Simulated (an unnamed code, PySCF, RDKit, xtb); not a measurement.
# Which structure has the formula CH4AlPSi?, part 3 of 3

Given the formula CH4AlPSi and nothing else, which arrangement of the atoms is the most stable in the gas at 298.15 K, and what are its properties?

xtb, the unnamed code and PySCF; isolated molecules. Earlier steps stand in the parts before.

## Step 17: NMR shieldings (GIAO PBE0/pcSseg-1)

An in-house driver calls PySCF's response routines at GIAO PBE0/pcSseg-1; it has no typed input.

The log of the run:

```text
coarse grid: 8440 points
cycle   1  E = -913.2431557547  dE =  2.929e-01  |g| = 4.420e-01  |ddm| = 2.820e+00
cycle   2  E = -913.1823466780  dE =  6.081e-02  |g| = 6.032e-01  |ddm| = 1.386e+00
cycle   3  E = -913.3014526655  dE = -1.191e-01  |g| = 1.012e-01  |ddm| = 9.825e-01
cycle   4  E = -913.3046201800  dE = -3.168e-03  |g| = 4.319e-02  |ddm| = 2.156e-01
cycle   5  E = -913.3052525361  dE = -6.324e-04  |g| = 1.040e-02  |ddm| = 7.784e-02
cycle   6  E = -913.3052914019  dE = -3.887e-05  |g| = 2.538e-03  |ddm| = 2.160e-02
cycle   7  E = -913.3052935069  dE = -2.105e-06  |g| = 3.092e-04  |ddm| = 4.430e-03
final grid: 68440 points
cycle   8  E = -913.3277205546  dE = -6.589e-06  |g| = 5.502e-03  |ddm| = 1.493e-02
cycle   9  E = -913.3277007430  dE =  1.981e-05  |g| = 9.384e-03  |ddm| = 1.873e-02
cycle  10  E = -913.3277289946  dE = -2.825e-05  |g| = 9.095e-04  |ddm| = 1.395e-02
cycle  11  E = -913.3277293162  dE = -3.216e-07  |g| = 2.269e-04  |ddm| = 1.858e-03
cycle  12  E = -913.3277293316  dE = -1.547e-08  |g| = 3.326e-05  |ddm| = 3.236e-04
cycle  13  E = -913.3277293319  dE = -2.947e-10  |g| = 1.377e-05  |ddm| = 7.695e-05
converged SCF energy = -913.3277293319

GIAO shielding tensors (ppm)
atom      isotropic    diamagn.    paramagn.     s11        s22        s33       span
  0 C      158.838     258.283     -99.445    125.729    156.799    193.985     68.257
  1 Al     271.410     795.119    -523.709    153.941    306.363    353.927    199.986
  2 P       76.333     968.116    -891.782   -433.301    118.248    544.053    977.353
  3 Si      82.800     882.169    -799.369   -343.389    267.190    324.599    667.988
  4 H       29.851      30.095      -0.244     26.472     26.846     36.234      9.763
  5 H       29.848      30.824      -0.976     26.476     26.845     36.223      9.747
  6 H       24.797      27.409      -2.612     22.483     22.515     29.392      6.908
  7 H       22.354      29.505      -7.151     19.395     20.569     27.098      7.703
```

Isotropic shieldings (absolute, not shifts):

```csv
atoms,shielding (ppm)
C1,158.8
Al2,271.4
P3,76.3
Si4,82.8
H5,29.85
H6,29.85
H7,24.80
H8,22.35
```

## Step 18: The cation at the same geometry (PBE0/def2-TZVPD)

Contents of input.yaml:

```yaml
basis:
  gaussian: {orbitals: def2-TZVPD}
crystal:
  periodic: [false, false, false]
  atoms:
    - {symbol: C, position_ang: [-0.132072, -2.086562, 0.754883]}
    - {symbol: Al, position_ang: [1.153354, -2.497084, -0.732373]}
    - {symbol: P, position_ang: [1.643596, -0.283939, -1.264734]}
    - {symbol: Si, position_ang: [0.267799, -0.306669, 0.322209]}
    - {symbol: H, position_ang: [0.158622, -2.390989, 1.775493]}
    - {symbol: H, position_ang: [-1.187964, -2.372366, 0.605712]}
    - {symbol: H, position_ang: [1.649079, -3.880113, -1.322783]}
    - {symbol: H, position_ang: [-0.335024, 0.861917, 1.037306]}
total_charge: 1
magnetization: {spin_polarized: true, initial_magnetization: 1}
hamiltonian: {xc: pbe0}
```

Started as:

```bash
$ dft run input.yaml --threads 1 --pin off --max-ram 2610MiB --events-out events.jsonl --progress --plain --runs-dir runs
```

The log of the run, cut to the lines that bear on the results:

```text
Warning: RAYON_NUM_THREADS=1 ignored (pool sized by the plan → 1); use --threads N
[... 2 set-up lines as earlier in the session ...]
[...]
1260 factors; their error is unknown
[...]
mean field -24846.54079495 eV, -913.0935326243 hartree, gradient 8.3e-6 eV, S^2 0.754553; 6 other end points of the search recorded, 0 dependent functions left out
reference -24846.54083033 eV, -913.0935339244 hartree; 26, 25 occupied and 176, 177 virtual orbitals, 1260 factors
Total energy: -24846.54083033 eV, -913.0935339244 hartree
```

It took 34 s on 1 thread of Intel Xeon 6975P-C (Granite Rapids), shared host; peak memory 0.88 GiB.

Difference from the parent: 8.67 eV.

## Step 19: The anion at the same geometry (PBE0/def2-TZVPD)

input.yaml: that of step 18 with these lines changed.

```diff
@@ -1,3 +1 @@
-basis:
-  gaussian: {orbitals: def2-TZVPD}
 crystal:
@@ -13,4 +11,12 @@
     - {symbol: H, position_ang: [-0.335024, 0.861917, 1.037306]}
-total_charge: 1
-magnetization: {spin_polarized: true, initial_magnetization: 1}
-hamiltonian: {xc: pbe0}
+basis:
+  gaussian:
+    orbitals: def2-TZVPD
+total_charge: -1
+magnetization:
+  spin_polarized: true
+  initial_magnetization: 1
+hamiltonian:
+  xc: pbe0
+scf:
+  lower_state_search: off
```

Started as:

```bash
$ dft run input.yaml --threads 1 --pin off --max-ram 2610MiB --events-out events.jsonl --progress --plain --runs-dir runs
```

The log of the run, cut to the lines that bear on the results:

```text
Warning: RAYON_NUM_THREADS=1 ignored (pool sized by the plan → 1); use --threads N
[... 2 set-up lines as earlier in the session ...]
[...]
1260 factors; their error is unknown
[...]
mean field -24855.74460951 eV, -913.4317665706 hartree, gradient 2.3e-6 eV, S^2 0.762151; 0 other end points of the search recorded, 0 dependent functions left out
reference -24855.74465130 eV, -913.4317681063 hartree; 27, 26 occupied and 175, 176 virtual orbitals, 1260 factors
Total energy: -24855.74465130 eV, -913.4317681063 hartree
Checks for a lower state left out: stability, starts, cluster_reference, orbital_swaps, neighbouring_geometries, increment
```

Wall time 7.8 s (1 thread of Intel Xeon 6975P-C (Granite Rapids), shared host); peak memory 0.55 GiB.

Parent less the species with the added electron: 0.54 eV.

## Step 20: The triplet at the same geometry (PBE0/def2-TZVPD)

Contents of input.yaml:

```yaml
crystal:
  periodic: [false, false, false]
  atoms:
    - symbol: C
      position_ang: [-0.132072, -2.086562, 0.754883]
    - symbol: Al
      position_ang: [1.153354, -2.497084, -0.732373]
    - symbol: P
      position_ang: [1.643596, -0.283939, -1.264734]
    - symbol: Si
      position_ang: [0.267799, -0.306669, 0.322209]
    - symbol: H
      position_ang: [0.158622, -2.390989, 1.775493]
    - symbol: H
      position_ang: [-1.187964, -2.372366, 0.605712]
    - symbol: H
      position_ang: [1.649079, -3.880113, -1.322783]
    - symbol: H
      position_ang: [-0.335024, 0.861917, 1.037306]
basis:
  gaussian: {orbitals: def2-TZVPD}
magnetization: {spin_polarized: true, initial_magnetization: 2}
hamiltonian: {xc: pbe0}
```

Started as:

```bash
$ dft run input.yaml --threads 1 --pin off --max-ram 2610MiB --events-out events.jsonl --progress --plain --runs-dir runs
```

The log of the run, cut to the lines that bear on the results:

```text
Warning: RAYON_NUM_THREADS=1 ignored (pool sized by the plan → 1); use --threads N
[... 2 set-up lines as earlier in the session ...]
[...]
1260 factors; their error is unknown
[...]
mean field -24852.65883387 eV, -913.3183664075 hartree, gradient 3.6e-5 eV, S^2 2.013741; 4 other end points of the search recorded, 0 dependent functions left out
reference -24852.65887394 eV, -913.3183678799 hartree; 27, 25 occupied and 175, 177 virtual orbitals, 1260 factors
Total energy: -24852.65887394 eV, -913.3183678799 hartree
```

Wall time 15 s (1 thread of Intel Xeon 6975P-C (Granite Rapids), shared host); peak memory 0.62 GiB.

It lies 2.55 eV above the singlet.

## Step 21: Stability of the closed-shell solution (PBE0/def2-SVP)

Contents of input.xyz:

```xyz
8

C     -0.132072    -2.086562     0.754883
Al     1.153354    -2.497084    -0.732373
P      1.643596    -0.283939    -1.264734
Si     0.267799    -0.306669     0.322209
H      0.158622    -2.390989     1.775493
H     -1.187964    -2.372366     0.605712
H      1.649079    -3.880113    -1.322783
H     -0.335024     0.861917     1.037306
```

Contents of calc.py:

```python
from pyscf import gto, dft

molecule = gto.M(
    atom='input.xyz',
    basis='def2-svp',
    max_memory=1860,
    verbose=3,
    charge=0,
    spin=0,
)

mf = dft.RKS(molecule, xc='pbe0')
mf = mf.density_fit(auxbasis='def2-universal-jkfit')
mf.grids.level = 3
mf.max_cycle = 100
mf.kernel()
if not mf.converged:
    mf = mf.newton().run(mf.mo_coeff, mf.mo_occ)

energy = mf.e_tot
print(f'total energy: {energy:.8f} hartree')
mo_i, mo_e, stable_i, stable_e = mf.stability(internal=True, external=True, return_status=True)
print('stable: internal', stable_i, 'external', stable_e)
```

Started as:

```bash
$ OMP_NUM_THREADS=1 python calc.py
```

The log of the run:

```text
converged SCF energy = -913.06459821981
total energy: -913.06459822 hartree
<class 'pyscf.df.df_jk.DFRKS'> wavefunction is stable in the internal stability analysis
<class 'pyscf.df.df_jk.DFRKS'> wavefunction is stable in the real -> complex stability analysis
<class 'pyscf.df.df_jk.DFRKS'> wavefunction is stable in the RHF/RKS -> UHF/UKS stability analysis
stable: internal True external True
```

## Step 22: Outcome

The summary covers parts 1 to 3.

```
                                                        quantity                                                                                 value
                                          lowest structure found                                                 [CH2]1[AlH]2[P][SiH]12 ‡, singlet, Cs
                                                   next finalist                               [CH3][Al]1[SiH]=[P]1, singlet, 8.0 kcal/mol higher in G
                       share at equilibrium, among the finalists                                                                               100.0 %
                                                          funnel  117 starts, 77 minima at GFN2-xTB, 19 screening runs, 5 rescued, 5 relaxed, 3 ranked
harmonic wavenumbers, lowest and highest (B3LYP-D3(BJ)/def2-SVP)                                                                      55 and 3097 cm⁻¹
                             rotational constants, same geometry                                                          0.1552, 0.1342, 0.07296 cm⁻¹
                                 dipole moment (PBE0/def2-TZVPD)                                                                                2.46 D
                                   HOMO energy (PBE0/def2-TZVPD)                                                                              -6.85 eV
                                   LUMO energy (PBE0/def2-TZVPD)                                                                              -2.06 eV
                                 HOMO–LUMO gap (PBE0/def2-TZVPD)                                                                               4.80 eV
                      lowest excitation (TD-CAM-B3LYP/def2-SVPD)                                                                   3.68 eV (f = 0.000)
                    strongest of the states computed, same level                                                                   5.49 eV (f = 0.116)
             lowest triplet excitation, same level, Tamm-Dancoff                                                                               2.60 eV
                                      vertical ionisation energy                                                                               8.67 eV
                                      vertical electron affinity                                                                               0.54 eV
                                   vertical triplet less singlet                                                                              +2.55 eV
```

The search ends on `[CH2]1[AlH]2[P][SiH]12` ‡. Among the finalists first place is clear (8.0 kcal/mol); structures outside the list aren't covered. B3LYP-D3(BJ)/def2-SVP, HF/def2-SVP and MP2/def2-SVP already put its bonding pattern lowest among the structures in one piece. 12 minima inside the window were never screened. The search is not exhaustive (a finite list of starts, one conformer a finalist), so a lower isomer can't be ruled out. Patterns outside the rules of the enumeration were met only by chance. The lowest isomer need not be the one that is made and kept in a bottle, which depends on barriers.

‡ marks the bonded skeleton alone, with all bonds drawn single: no Lewis structure was assigned that passes a check against the bond lengths.
